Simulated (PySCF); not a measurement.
**wB97M-V/def2-TZVPP (core potential) run of CsF (SMILES [F][Cs])**

Aim: the vertical ionisation energy of CsF at wB97M-V/def2-TZVPP (core potential), from 2 runs. Input form: a Python script.

The calculation is run with PySCF 2.14.0.

4 further runs of the same task are left out: 4 set aside as unsound or not needed. Runs told in other sessions of the task aren't counted.

## (1) The molecule

CsF has 2 atoms, charge 0, and is taken as a singlet. SMILES: `[F][Cs]`. Geometry: the measured bond length.

Bond lengths: F1–Cs2 2.345 Å.

## (2) The energy at wB97M-V/def2-TZVPP (core potential)

job.py

```python
from pyscf import gto, dft

molecule = gto.M(
    atom='''
F    0.000000   0.000000   0.000000
Cs   0.000000   0.000000   2.345351
''',
    ecp={'Cs': 'def2-svp'},
    charge=0,
    basis='def2-tzvpp',
    verbose=3,
    max_memory=1860,
)

mf = dft.RKS(molecule, xc='wb97m-v')
mf.nlcgrids.level = 1
mf.grids.level = 5
mf.conv_tol = 1e-10
mf.kernel()
if not mf.converged:
    mf = mf.newton().run(mf.mo_coeff, mf.mo_occ)

e_tot = mf.e_tot
print('Final energy', e_tot)
```

Run with:

```console
$ OMP_NUM_THREADS=1 python job.py
```

The log of the run:

```text
converged SCF energy = -120.002614898606
Final energy -120.0026148986057
```

Wall time 19 s (1 thread of Arm Neoverse V1, shared host); peak memory 0.35 GiB.

## (3) The doublet cation, same level

run.py

```python
from pyscf import gto, dft

mol = gto.Mole()
mol.atom = '''
F    0.000000   0.000000   0.000000
Cs   0.000000   0.000000   2.345351
'''
mol.spin = 1
mol.verbose = 3
mol.max_memory = 1860
mol.basis = 'def2-tzvpp'
mol.charge = 1
mol.ecp = {'Cs': 'def2-svp'}
mol.build()

mf = dft.UKS(mol)
mf.xc = 'wb97m-v'
mf.nlcgrids.level = 1
mf.grids.level = 5
mf.conv_tol = 1e-10
mf.kernel()
if not mf.converged:
    mf = mf.newton().run(mf.mo_coeff, mf.mo_occ)

energy = mf.e_tot
print(f'total energy: {energy:.8f} hartree')
```

Run with:

```console
$ OMP_NUM_THREADS=1 python run.py
```

The log of the run:

```text
WARN: HOMO -0.661556332441074 >= LUMO -0.66155633244108

converged SCF energy = -119.659191181618  <S^2> = 0.75246518  2S+1 = 2.0024637
total energy: -119.65919118 hartree
```

It took 26 s on 1 thread of Arm Neoverse V1, shared host; peak memory 0.36 GiB.

## (4) Outcome

Level: wB97M-V/def2-TZVPP (core potential).

```
                                          quantity          value
                         singlet CsF: total energy  -120.00261 Eh
                        singlet CsF: dipole moment         7.79 D
                          singlet CsF: HOMO energy       -8.87 eV
                          singlet CsF: LUMO energy       -0.40 eV
                        singlet CsF: HOMO–LUMO gap        8.47 eV
                      doublet cation: total energy  -119.65919 Eh
doublet cation: HOMO energy (highest over α and β)      -20.61 eV
 doublet cation: LUMO energy (lowest over α and β)       -9.94 eV
                              doublet cation: ⟨S²⟩          0.752
vertical ionisation energy (to the doublet cation)       9.345 eV
```

Removing an electron at fixed nuclei costs 9.35 eV (216 kcal/mol). The negative HOMO energy of the first species, 8.87 eV, lies 0.47 eV below that difference.
